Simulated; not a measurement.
# Co4Ru: one candidate of a structure search, part 3 of 3

The task: take a trial cell of Co4Ru to zero force and stress.

DFT PBE, scalar-relativistic, plane waves, PAW. The steps go on from the part before.

## 4. Relaxation on the finer mesh

The end of the coarse run is made exact in the group found at a tolerance of 0.06 Å and reduced to its primitive cell.

The input, input.yaml:

```yaml
crystal:
  lattice:
    - [3.9776262659, 0.0, 0.0]
    - [0.0, 3.6564365825, 2.1814216818]
    - [0.0, -3.6564365825, 2.1814216818]
  atoms:
    - { symbol: Co, position: [0.0, 0.5049659951, 0.1607503332], spin: 1.57 }
    - { symbol: Co, position: [0.0, 0.1607503332, 0.5049659951], spin: 1.57 }
    - { symbol: Co, position: [0.5, 0.8626591557, 0.1838149392], spin: 1.57 }
    - { symbol: Co, position: [0.5, 0.1838149392, 0.8626591557], spin: 1.57 }
    - { symbol: Ru, position: [0.5, 0.5444591668, 0.5444591668], spin: 0.21 }
basis:
  ecutwfc: 420
kpoints:
  mp_grid: { grid: [10, 10, 10] }
hamiltonian:
  xc: pbe
scf:
  occupations: { method: gaussian, width: 0.1 }
output:
  forces: true
  stress: true
  eigenvalues: true
  populations: true
magnetization:
  spin_polarized: true
relax:
  adjacent_minimum: "off"
  f_tol: 0.01
  max_steps: 80
  cell: { stress_tol: 0.05 }
```

Run with:

```bash
> dft run input.yaml --threads 4 --pin off --max-ram 8192MiB --backend cpu --events-out ev --progress --plain --runs-dir out
```

What it wrote:

```text
Warning: RAYON_NUM_THREADS=4 ignored (pool sized by the plan → 4); use --threads N
Engine: dft, aarch64-unknown-linux-gnu
Pseudopotentials: kind: paw
Pseudopotential: Co, paw, valence charge 17, recommended cutoff 420 eV (normal), Co.paw
Pseudopotential: Ru, paw, valence charge 16, recommended cutoff 420 eV (normal), Ru.paw
Functional definition: PBE
  parameter kappa = 0.804
  parameter beta = 0.06672455060314922
  exchange = pbe_x(kappa = kappa, mu = beta*pi^2/3)
  correlation = pbe_c(beta = beta)
Crystal: 5 atoms, lattice volume = 63.453 Å³
Basis set: ecut = 420 eV, 1235 PW (Γ), exchange–correlation on 54×60×60 points (8 copies of the dense FFT grid, shifted against one another)
Bands: 55, of which v1, the nominal top of the filled ones, is band 42 counted from 1 (41 counted from 0)
Symmetry: 4 space group operations
Space group: Amm2 (ITA 38), of the structure as read, at distance tolerance 4.0e-5 Å
Magnetic group: BNS 38.187 (UNI 285), of the structure as read, at distance tolerance 4.0e-5 Å
k-points: 186 of 1000 (time reversal used)
Non-local potential: Co, projectors of the file, l = 0: 3, l = 1: 2, l = 2: 3, l = 3: 1
Non-local potential: Ru, projectors of the file, l = 0: 3, l = 1: 2, l = 2: 2, l = 3: 1
PAW form: soft (Blöchl's): semilocal exchange-correlation on the pseudo side does not see the compensation charge
PAW one-centre angular grid: Co, 590 points (default); XC on 64 Gauss nodes
PAW one-centre angular grid: Ru, 590 points (default); XC on 64 Gauss nodes
Initial density: superposition of atomic densities (chi_scale 0.1, normalization cell)
Starting moments: Σ|m| = 6.49 μB on 5 of 5 sites
Initial wavefunctions: pseudopotential atomic-orbital guess
Functional: x = pbe(κ = 0.804, μ = 0.2195149727645171), c = pbe(β = 0.06672455060314922)
SCF iter   1: F=—  HF=-26380.106323 eV  |F-HF|=—  |Δ(HF+E_count)|=         —  Δρ=6.54e-2 (↑4.82e-2 ↓6.54e-2)  dr2=6.73e0  dr2_m=2.80e-1  M=5.866 μB ∫|m|=6.117 μB  β_m=0.30  ethr=3.10e-3  ⟨swp⟩=5.9  Hψ=64386  notcnv=0  defer=284
Mixer restart at iter 1: flushing history
preconditioner: auto → Kerker (q_TF=auto, 2.859 Å⁻¹)  [metal: Δε(μ)=0.001 eV  Ē_g=7.277 eV  σ=0.100 eV  W_gap=0.00  n_scr=20 (ndim 8)  ℏωp=30.9 eV  f_vac=0.001  D(μ)=7.21/eV (n_scr^D=94)]
spin=Collinear: Kerker preconditioning applied to the charge; magnetization (m = ρ↑ − ρ↓) channel mixes plain (no charge-response kernel on spin).
SCF iter   2: F=—  HF=-26378.895863 eV  |F-HF|=—  |Δ(HF+E_count)|=    1.21e0  Δρ=3.44e-2 (↑3.28e-2 ↓3.44e-2)  dr2=3.10e0  dr2_m=1.98e-1  M=5.870 μB ∫|m|=6.171 μB  β_m=0.45  ethr=3.10e-3  ⟨swp⟩=2.5  Hψ=32050  notcnv=0  defer=1636
SCF iter   3: F=—  HF=-26380.564040 eV  |F-HF|=—  |Δ(HF+E_count)|=    1.67e0  Δρ=1.53e-2 (↑1.49e-2 ↓1.53e-2)  dr2=6.32e-1  dr2_m=5.78e-2  M=5.810 μB ∫|m|=6.198 μB  β_m=0.55  ethr=3.10e-3  ⟨swp⟩=2.4  Hψ=32246  notcnv=0  defer=1636
SCF iter   4: F=—  HF=-26381.177069 eV  |F-HF|=—  |Δ(HF+E_count)|=   6.13e-1  Δρ=1.25e-2 (↑1.10e-2 ↓1.25e-2)  dr2=3.33e-1  dr2_m=2.03e-2  M=5.763 μB ∫|m|=6.200 μB  β_m=0.78  ethr=7.52e-4  ⟨swp⟩=2.0  Hψ=26765  notcnv=0  defer=1667
SCF iter   5: F=—  HF=-26381.223761 eV  |F-HF|=—  |Δ(HF+E_count)|=   4.67e-2  Δρ=9.04e-3 (↑9.04e-3 ↓4.59e-3)  dr2=6.79e-2  dr2_m=5.09e-3  M=5.739 μB ∫|m|=6.184 μB  β_m=0.89  ethr=3.97e-4  ⟨swp⟩=2.0  Hψ=32773  notcnv=0  defer=1667
SCF iter   6: F=—  HF=-26381.236067 eV  |F-HF|=—  |Δ(HF+E_count)|=         —  Δρ=1.05e-2 (↑5.78e-3 ↓1.05e-2)  dr2=9.12e-2  dr2_m=1.08e-2  M=5.786 μB ∫|m|=6.217 μB  β_m=0.89  ethr=8.09e-5  ⟨swp⟩=2.2  Hψ=36742  notcnv=0  defer=1677
Mixer restart at iter 6: flushing history
SCF iter   7: F=—  HF=-26381.256017 eV  |F-HF|=—  |Δ(HF+E_count)|=   2.00e-2  Δρ=1.23e-2 (↑1.23e-2 ↓1.19e-2)  dr2=1.98e-1  dr2_m=1.99e-3  M=5.840 μB ∫|m|=6.263 μB  β_m=0.52  ethr=8.09e-5  ⟨swp⟩=2.0  Hψ=39361  notcnv=0  defer=1678
SCF iter   8: F=—  HF=-26381.223896 eV  |F-HF|=—  |Δ(HF+E_count)|=   3.21e-2  Δρ=3.20e-3 (↑3.20e-3 ↓1.75e-3)  dr2=8.94e-3  dr2_m=6.16e-4  M=5.816 μB ∫|m|=6.243 μB  β_m=0.82  ethr=8.09e-5  ⟨swp⟩=2.0  Hψ=41637  notcnv=0  defer=1674
SCF iter   9: F=—  HF=-26381.222959 eV  |F-HF|=—  |Δ(HF+E_count)|=   9.37e-4  Δρ=1.40e-3 (↑1.40e-3 ↓1.28e-3)  dr2=2.48e-3  dr2_m=9.91e-5  M=5.803 μB ∫|m|=6.231 μB  β_m=0.67  ethr=1.06e-5  ⟨swp⟩=2.0  Hψ=29770  notcnv=0  defer=1668
SCF iter  10: F=—  HF=-26381.222593 eV  |F-HF|=—  |Δ(HF+E_count)|=   3.66e-4  Δρ=8.00e-4 (↑3.95e-4 ↓8.00e-4)  dr2=9.07e-4  dr2_m=5.98e-5  M=5.802 μB ∫|m|=6.230 μB  β_m=0.84  ethr=2.95e-6  ⟨swp⟩=2.0  Hψ=32818  notcnv=0  defer=1674
SCF iter  11: F=—  HF=-26381.222555 eV  |F-HF|=—  |Δ(HF+E_count)|=   3.81e-5  Δρ=7.04e-4 (↑4.81e-4 ↓7.04e-4)  dr2=5.40e-4  dr2_m=2.14e-5  M=5.797 μB ∫|m|=6.225 μB  β_m=0.83  ethr=1.08e-6  ⟨swp⟩=2.0  Hψ=28723  notcnv=0  defer=1674
SCF iter  12: F=—  HF=-26381.222566 eV  |F-HF|=—  |Δ(HF+E_count)|=   1.10e-5  Δρ=3.98e-4 (↑2.47e-4 ↓3.98e-4)  dr2=1.69e-4  dr2_m=8.27e-6  M=5.800 μB ∫|m|=6.228 μB  β_m=0.92  ethr=6.43e-7  ⟨swp⟩=1.0  Hψ=20460  notcnv=0  defer=1674
SCF iter  13: F=—  HF=-26381.222560 eV  |F-HF|=—  |Δ(HF+E_count)|=   6.27e-6  Δρ=9.13e-5 (↑4.23e-5 ↓9.13e-5)  dr2=8.56e-6  dr2_m=5.40e-7  M=5.801 μB ∫|m|=6.229 μB  β_m=0.93  ethr=2.01e-7  ⟨swp⟩=2.2  Hψ=26541  notcnv=0  defer=1674
SCF iter  14: F=—  HF=-26381.222560 eV  |F-HF|=—  |Δ(HF+E_count)|=   2.61e-7  Δρ=2.14e-5 (↑1.44e-5 ↓2.14e-5)  dr2=6.17e-7  dr2_m=1.77e-8  M=5.801 μB ∫|m|=6.229 μB  β_m=0.96  ethr=1.02e-8  ⟨swp⟩=2.2  Hψ=31380  notcnv=0  defer=1674
SCF iter  15: F=—  HF=-26381.222560 eV  |F-HF|=—  |Δ(HF+E_count)|=   4.83e-8  Δρ=1.34e-5 (↑8.80e-6 ↓1.34e-5)  dr2=2.61e-7  dr2_m=4.26e-9  M=5.801 μB ∫|m|=6.229 μB  β_m=0.93  ethr=7.35e-10  ⟨swp⟩=1.6  Hψ=21731  notcnv=0  defer=1674
SCF iter  16: F=—  HF=-26381.222560 eV  |F-HF|=—  |Δ(HF+E_count)|=   3.00e-8  Δρ=1.05e-5 (↑4.72e-6 ↓1.05e-5)  dr2=9.41e-8  dr2_m=6.09e-9  M=5.801 μB ∫|m|=6.229 μB  β_m=0.80  ethr=3.10e-10  ⟨swp⟩=2.1  Hψ=26875  notcnv=0  defer=1674
SCF iter  17: F=—  HF=-26381.222560 eV  |F-HF|=—  |Δ(HF+E_count)|=   2.55e-9  Δρ=7.05e-6 (↑2.51e-6 ↓7.05e-6)  dr2=3.97e-8  dr2_m=3.41e-9  M=5.801 μB ∫|m|=6.229 μB  β_m=0.90  ethr=1.12e-10  ⟨swp⟩=1.0  Hψ=20460  notcnv=0  defer=1674
SCF iter  18: F=-26381.222560 eV  HF=-26381.222560 eV  |F-HF|=1.02e-8  |Δ(HF+E_count)|=   1.35e-9  Δρ=2.76e-6 (↑1.75e-6 ↓2.76e-6)  dr2=9.83e-9  dr2_m=2.07e-10  M=5.801 μB ∫|m|=6.229 μB  ethr=4.72e-11  ⟨swp⟩=8.3  Hψ=77256  notcnv=0
SCF 1 converged in 18 iterations: F = -26381.222560 eV  dr2 = 9.83e-9
relax step   1: F+E_penalty+E_count = -26381.22255980 eV  Δ(F+E_penalty+E_count) = +0.000e0 eV  max|allowed force component| = 3.126e-2 eV/Å  Δτ_max = 0.0000 Å  P = +0.170 GPa  Ω = 63.453 Å³  (18 SCF iters, dr2 threshold 1.00e-7 eV, accepted)
[... 16 lines left out ...]
relax step   2: F+E_penalty+E_count = -26381.22287970 eV  Δ(F+E_penalty+E_count) = -3.199e-4 eV  max|allowed force component| = 2.185e-2 eV/Å  Δτ_max = 0.0014 Å  P = +0.063 GPa  Ω = 63.491 Å³  energy of the carried Pulay correction = -3.207e-5 eV  (8 SCF iters, dr2 threshold 5.00e-7 eV, accepted)
[... 13 lines left out ...]
relax step   3: F+E_penalty+E_count = -26381.22307307 eV  Δ(F+E_penalty+E_count) = -1.934e-4 eV  max|allowed force component| = 3.776e-3 eV/Å  Δτ_max = 0.0025 Å  P = +0.027 GPa  Ω = 63.513 Å³  energy of the carried Pulay correction = -5.048e-5 eV  (9 SCF iters, dr2 threshold 2.52e-7 eV, accepted)
[... 13 lines left out ...]
relax step   4: F+E_penalty+E_count = -26381.22306408 eV  Δ(F+E_penalty+E_count) = +8.989e-6 eV  max|allowed force component| = 1.112e-3 eV/Å  Δτ_max = 0.0006 Å  P = -0.018 GPa  Ω = 63.533 Å³  energy of the carried Pulay correction = -6.734e-5 eV  (9 SCF iters, dr2 threshold 8.08e-9 eV, accepted)
[... 15 lines left out ...]
relax step   5: F+E_penalty+E_count = -26381.22313505 eV  Δ(F+E_penalty+E_count) = -7.097e-5 eV  max|allowed force component| = 1.114e-3 eV/Å  Δτ_max = 0.0000 Å  P = -0.017 GPa  Ω = 63.533 Å³  stress off target by 1.99e-2 GPa  SCF on the basis re-selected at this cell (its energy is not comparable with the rows above)  (11 SCF iters)
basis re-selected at this cell: Δ(F+E_penalty+E_count) = -7.097e-5 eV, ΔP = +0.001 GPa vs the last step (what re-selecting the basis moved, of the pressure what is left beyond the Pulay correction that the steps carried, after the strain that the cell walked since its last selection, with what the two solves' SCF thresholds leave and, on support functions, any second-order correction that the steps lacked; it is no measure of the basis error at this ecutwfc). This SCF's stress stands 1.99e-2 GPa from its target on what of the cell is left free (relax.cell.stress_tol is 5.00e-2 GPa) and its largest allowed force component is 1.11e-3 eV/Å (relax.f_tol is 1.00e-2 eV/Å): within both
SCF converged after 11 iterations
Magnetization: 5.8081 μB (44.9040 up, 39.0960 down)
Absolute magnetization: 6.2368 μB (∫|ρ↑−ρ↓|, with the PAW one-centre terms)
Spin contamination: 0.1424 ħ² per cell (⟨S²⟩ above its minimum at these occupations)
Per-site moments (μB) at R_I (Å): [(1.6596332051704805, 0.9931873887792197), (1.6596332051704785, 0.9931873887792197), (1.2269408134024302, 0.9733752557791405), (1.2269408134024293, 0.9733752557791405), (0.19556714260462715, 0.9889872112334869)]
Free energy (F): -26381.223135 eV
Harris-Foulkes:  -26381.223135 eV  (|F-HF|=7.28e-12)
Internal energy: -26381.184457 eV  (E = F + TS)
E sigma→0 (E₀):  -26381.203796 eV
Entropy (-TS):   -0.038678 eV (-7.736 meV/atom)
Fermi energy:    17.272631 eV
--- Per-component energies (eV) ---
  E_band       = -1216.688225
  E_kinetic    = 2329.684998
  E_local      = -14188.540751  (includes V_loc(G=0)·N_el)
  E_nonlocal   = 2162.284595
  E_hartree    = 5859.162334
  E_xc         = -824.858830
  E_vxc        = -1057.606946  (∫ρ·V_xc dr)
  E_paw        = -9523.712501  (= ΣΔE_a)
  E_vpaw       = -2180.834809  (= ΣTr[D̂ρ^β])
  E_aug_tail   = 0.000112  (compensation charges beyond the density's cutoff)
  E_ewald      = -12195.204414
  E_smearing   = -0.038678  (= −TS)
  E_closure    = 0.000000  (closes the sum)
  Σ components = -26381.223135   (vs F -26381.223135, Δ=0.00e0)
--- Forces (eV/Å), atoms counted from 1 ---
  atom   1  Co    -0.00000000     0.00049836     0.00073044
  atom   2  Co    -0.00000000    -0.00049836     0.00073044
  atom   3  Co    -0.00000000    -0.00111406    -0.00041303
  atom   4  Co    -0.00000000     0.00111406    -0.00041303
  atom   5  Ru     0.00000000     0.00000000    -0.00063510
  max |Σ_I F_I| component: 2.76e-7 eV/Å
--- Stress (GPa, compression-positive) ---
       -0.015097       0.000000       0.000000
        0.000000      -0.019892       0.000000
        0.000000       0.000000      -0.014803
  P = ⅓ Tr σ = -0.0166 GPa (-0.166 kbar)
--- Band table (eV; the first three rows and the last of 372) ---
  k-point 0 ↑: bands = ["-78.7166", "-78.6866", "-78.4581", "-78.4284", "-55.4935", "-42.0467", "-42.0347", "-41.9989", "-41.9762", "-41.9088", "-41.8976", "-41.8953", "-41.7900", "-41.6501", "-41.6468", "-41.6327", "-41.6123", "-25.5736", "-25.5258", "-25.4229", "9.1185", "12.3946", "12.9528", "12.9803", "13.1244", "13.6819", "13.9018", "14.0980", "14.1634", "14.1850", "14.3527", "14.7912", "14.8665", "14.9748", "15.0576", "15.1620", "15.4285", "15.4592", "15.6266", "16.1449", "16.4297", "16.6632", "16.8389", "17.1634", "17.1689", "17.4208", "18.5690", "21.5669", "22.4456", "23.9560", "23.9959", "24.4939", "25.1266", "25.9502", "30.3945"]
[... 3 lines left out ...]
--- Relaxed structure (4 steps of the walk, 4 accepted, 1 SCFs on fresh bases) ---
  F+E_penalty+E_count = -26381.22313505 eV   max|allowed force component| = 1.114e-3 eV/Å   (the final SCF, on the basis selected at the relaxed cell)
  cell:  # Å, volume = 63.5330 Å³
    - [3.9769189436946353, 3.84129129730858e-34, -1.2225137962995056e-18]
    - [-6.704546690094726e-19, 3.667819746942, 2.1777836476939685]
    - [-6.704546690094733e-19, -3.667819746942, 2.1777836476939685]
  atoms:
    - { symbol: Co, position: [1.8098705950880695e-19, 0.5058401364631222, 0.16185785750159803] }
    - { symbol: Co, position: [1.80987059508807e-19, 0.16185785750159803, 0.5058401364631222] }
    - { symbol: Co, position: [0.5000000000000001, 0.8618760899076086, 0.1835518745116615] }
    - { symbol: Co, position: [0.5000000000000001, 0.1835518745116615, 0.8618760899076086] }
    - { symbol: Ru, position: [0.5000000000000001, 0.5435236316160096, 0.5435236316160096] }
--- Löwdin populations: 5 sites ---
  site symbol       q [e]    m [muB]
     0     Co     16.6631     1.6461
     1     Co     16.6631     1.6461
     2     Co     16.7728     1.2267
     3     Co     16.7728     1.2267
     4     Ru     16.2826     0.2186
  spilling = 0.010066 (of n_electrons = 84.000000)
```

Wall time 4.4 min (4 threads of Arm Neoverse V2, shared host); peak memory 1.1 GiB.

Step by step:

```csv
step,energy from step 1 (eV/cell),largest force component (eV/Å),pressure (GPa),volume (Å³)
1,0.0000,0.0313,0.17,63.45
2,-0.0003,0.0219,0.06,63.49
3,-0.0005,0.0038,0.03,63.51
4,-0.0005,0.0011,-0.02,63.53
5,-0.0006,0.0011,-0.02,63.53
```

Step 1 is the start. Step 5 repeats the geometry before it on a plane-wave basis chosen anew for that cell, so its energy need not be comparable with the rows above.

Lengths and angles in the start's conventional setting:

|  | before | after | change |
| --- | --- | --- | --- |
| a (Å) | 3.978 | 3.977 | 0.0 % |
| b (Å) | 7.313 | 7.336 | +0.3 % |
| c (Å) | 4.363 | 4.356 | -0.2 % |
| volume (Å³/atom) | 12.69 | 12.71 | +0.1 % |
| shortest distance (Å) | 2.349 | 2.360 | +0.5 % |
| space group (0.01 Å) | Amm2 | Amm2 | same |

Forces and stress were held to the start's 4 operations: a distortion of lower symmetry was not tested.

Per atom:

```tsv
atom	moment in the atom's sphere (μB)	Löwdin electrons
Co1	1.66	16.66
Co2	1.66	16.66
Co3	1.23	16.77
Co4	1.23	16.77
Ru5	0.20	16.28
```

The Löwdin counts miss 0.85 of the 84 electrons, which the atomic orbitals do not span, so they are no charges.

## 5. A run with other settings

The input, input.yaml:

```yaml
crystal:
  lattice:
    - [3.9769189437, 0.0, 0.0]
    - [0.0, 3.6678197469, 2.1777836477]
    - [0.0, -3.6678197469, 2.1777836477]
  atoms:
    - { symbol: Co, position: [0.0, 0.5058401365, 0.1618578575], spin: 1.57 }
    - { symbol: Co, position: [0.0, 0.1618578575, 0.5058401365], spin: 1.57 }
    - { symbol: Co, position: [0.5, 0.8618760899, 0.1835518745], spin: 1.57 }
    - { symbol: Co, position: [0.5, 0.1835518745, 0.8618760899], spin: 1.57 }
    - { symbol: Ru, position: [0.5, 0.5435236316, 0.5435236316], spin: 0.21 }
basis:
  ecutwfc: 420
kpoints:
  mp_grid: { grid: [10, 10, 10] }
hamiltonian:
  xc: pbe
scf:
  occupations: { method: methfessel_paxton, width: 5.0 }
  max_iter: 60
output:
  forces: true
  eigenvalues: true
  stress: true
magnetization:
  spin_polarized: true
```

Run with:

```bash
> dft run input.yaml --threads 4 --pin off --max-ram 8192MiB --backend cpu --events-out ev --progress --plain --runs-dir out
```

What it wrote (excerpt; [...] marks lines left out):

```text
Warning: RAYON_NUM_THREADS=4 ignored (pool sized by the plan → 4); use --threads N
band count auto-derived: 86 (N_el = 84.0; filled up to band 42; 55 by the electrons, moments and atoms)
[...]
[... 4 set-up lines as earlier in the session ...]
[...]
Crystal: 5 atoms, lattice volume = 63.533 Å³
Basis set: ecut = 420 eV, 1235 PW (Γ), exchange–correlation on 54×60×60 points (8 copies of the dense FFT grid, shifted against one another)
Bands: 86, of which v1, the nominal top of the filled ones, is band 42 counted from 1 (41 counted from 0)
[...]
WARN: the run takes no state from an SCF along what the orbitals of the run's state read of its open shells (or to have them read: on a GPU, or by another smearing), with the run's symmetry operations kept: the memory left no room for the minimisation of its SCF, so that no field was tried
WARN: the starting moments were not kept: the SCF closed with an absolute magnetisation of 1.2e-5 μB, where they sum to 6.49 μB in size (5 sites). That is at most 0.1 of that sum. Measured as dr2_m measures the in/out step, that magnetisation stands 5.5e-11 eV from none, at or under the [...]
Free energy (F): -26387.498644 eV
[...]
E sigma→0 (E₀):  -26383.877596 eV
Entropy (-TS):   -14.484191 eV (-2896.838 meV/atom)
Fermi energy:    17.856221 eV
[...]
--- Forces (eV/Å), atoms counted from 1 ---
  atom   1  Co    -0.00000000     0.20723705    -0.08551844
  atom   2  Co    -0.00000000    -0.20723705    -0.08551844
  atom   3  Co     0.00000000    -0.27757738     0.23881405
  atom   4  Co     0.00000000     0.27757738     0.23881405
  atom   5  Ru     0.00000000     0.00000000    -0.30658974
[...]
--- Stress (GPa, compression-positive) ---
       19.203949       0.000000       0.000000
        0.000000      22.819711       0.000000
        0.000000       0.000000      25.890792
  P = ⅓ Tr σ = 22.6382 GPa (226.382 kbar)
--- Band table (eV; the first three rows and the last of 372) ---
[...]
```

Wall time 4 min (4 threads of Arm Neoverse V2, shared host); peak memory 2.4 GiB.

## 6. Can this result be trusted?

The run converged and reported no error, with warnings (look outside group, minimisation memory short, seeded moment not kept). It gives a pressure of 23 GPa, far from the sound run.

The suspect setting: scf.occupations.method is methfessel_paxton; scf.occupations.width is 5.0. Occupations are smeared over electronvolts, wider than many features of the bands.

The way back: set scf.occupations.method to gaussian and scf.occupations.width to 0.1.

```tsv
run	ending	energy change	pressure (GPa)	gap (eV)	abs. moment (μB)	force (eV/Å)	cycles	time
step 4	converged	0	0.0	0.00	6.24	0.00	-	4.4 min
altered	converged	-534.8 meV/atom (σ→0)	22.6	0.00	0.00	0.37	50	4 min
```

Changing the smearing moves the energy by -534.8 meV/atom (σ→0 values), and the pressure goes from 0.0 to 22.6 GPa, the absolute moment goes from 6.24 to 0.00 μB and the largest force goes from 0.00 to 0.37 eV/Å.

## 7. Results

This closing draws on all 3 parts. Changes of volume or cell count from the first structure of part 1.

```
                              quantity                                                                      value
symmetry at the end (tolerance 0.05 Å)                                                  space group Amm2 (No. 38)
                     conventional cell  a = 3.977 Å, b = 7.336 Å, c = 4.356 Å, α = 90.00°, β = 90.00°, γ = 90.00°
                                volume                                                              12.71 Å³/atom
              energy over the elements                                                              +0.42 eV/atom
                       gap on the mesh                                                               none (metal)
                          total moment                                                               5.81 μB/cell
```

**Reading.** The space group Amm2 (No. 38) is kept, and the volume per atom grows by 7.7 % from the first guess. The formation energy is positive, so the separate elements lie lower. No finished test with a distortion of lower symmetry is shown, so the end may be a saddle point. Other magnetic orders were not searched.
